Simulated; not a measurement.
# ZrBrN: the cost of one run

All numbers below are computed with an electronic-structure code (DFT, r2SCAN, no spin polarisation, plane waves, PAW).

## (1) Geometry

It takes space group Pmmn (No. 59, orthorhombic). Conventional cell: a = 3.437 Å, b = 4.030 Å, c = 8.550 Å, α = 90.00°, β = 90.00°, γ = 90.00°. Zr (site symmetry mm2) is surrounded by 4 N at 2.03 to 2.05 Å and 2 Br at 2.74 Å. N (site symmetry mm2) has 4 Zr at 2.03 to 2.05 Å as nearest neighbours. Br (site symmetry mm2) is surrounded by 2 Zr at 2.74 Å.

Its coordinates follow in the input file.

It starts from an earlier solution of the starting cell (checkpoint.read).

## (2) Relaxing

The input, input.yaml:

```yaml
crystal:
  lattice:
    - [4.029858, 0.0, 0.0]
    - [0.0, 3.436719, 0.0]
    - [0.0, 0.0, 8.550236]
  atoms:
    - { symbol: Zr, position: [0.0, 0.5, 0.08] }
    - { symbol: Zr, position: [0.5, 0.0, 0.92] }
    - { symbol: "N", position: [0.0, 0.0, 0.95] }
    - { symbol: "N", position: [0.5, 0.5, 0.05] }
    - { symbol: Br, position: [0.0, 0.0, 0.33] }
    - { symbol: Br, position: [0.5, 0.5, 0.67] }
  symmetry: { tolerance: 0.0003 }
kpoints:
  mp_grid: { grid: [6, 7, 3], shift: [0, 0, 0] }
magnetization:
  spin_polarized: false
scf:
  occupations: { method: gaussian, width: 0.1469 }
  lower_state_search: "off"
hamiltonian:
  pseudopotentials: { kind: paw }
  xc: r2scan
basis:
  ecutwfc: 500
  fft_grid_basis: typed
relax:
  max_steps: 60
  cell: { p_target: 0.0 }
output:
  forces: true
  stress: true
  eigenvalues: true
  bader: true
  populations: true
  elf: true
  write_potential: true
  volumetric_format: npy
  dos:
    e_range: [-12, 8]
    de: 0.05
    projected: { site_lists: { Br: [Br], "N": ["N"], Zr: [Zr] } }
checkpoint:
  read: saved_state
```

On the command line:

```sh
> dft run input.yaml --threads 2 --pin off --max-ram 3584MiB --backend cpu --events-out ev --progress --plain --runs-dir out
```

What time and memory should one allow on 2 threads of Intel Xeon 6975P-C (Granite Rapids), shared host?

About 59 s, with a peak of 0.78 GiB.
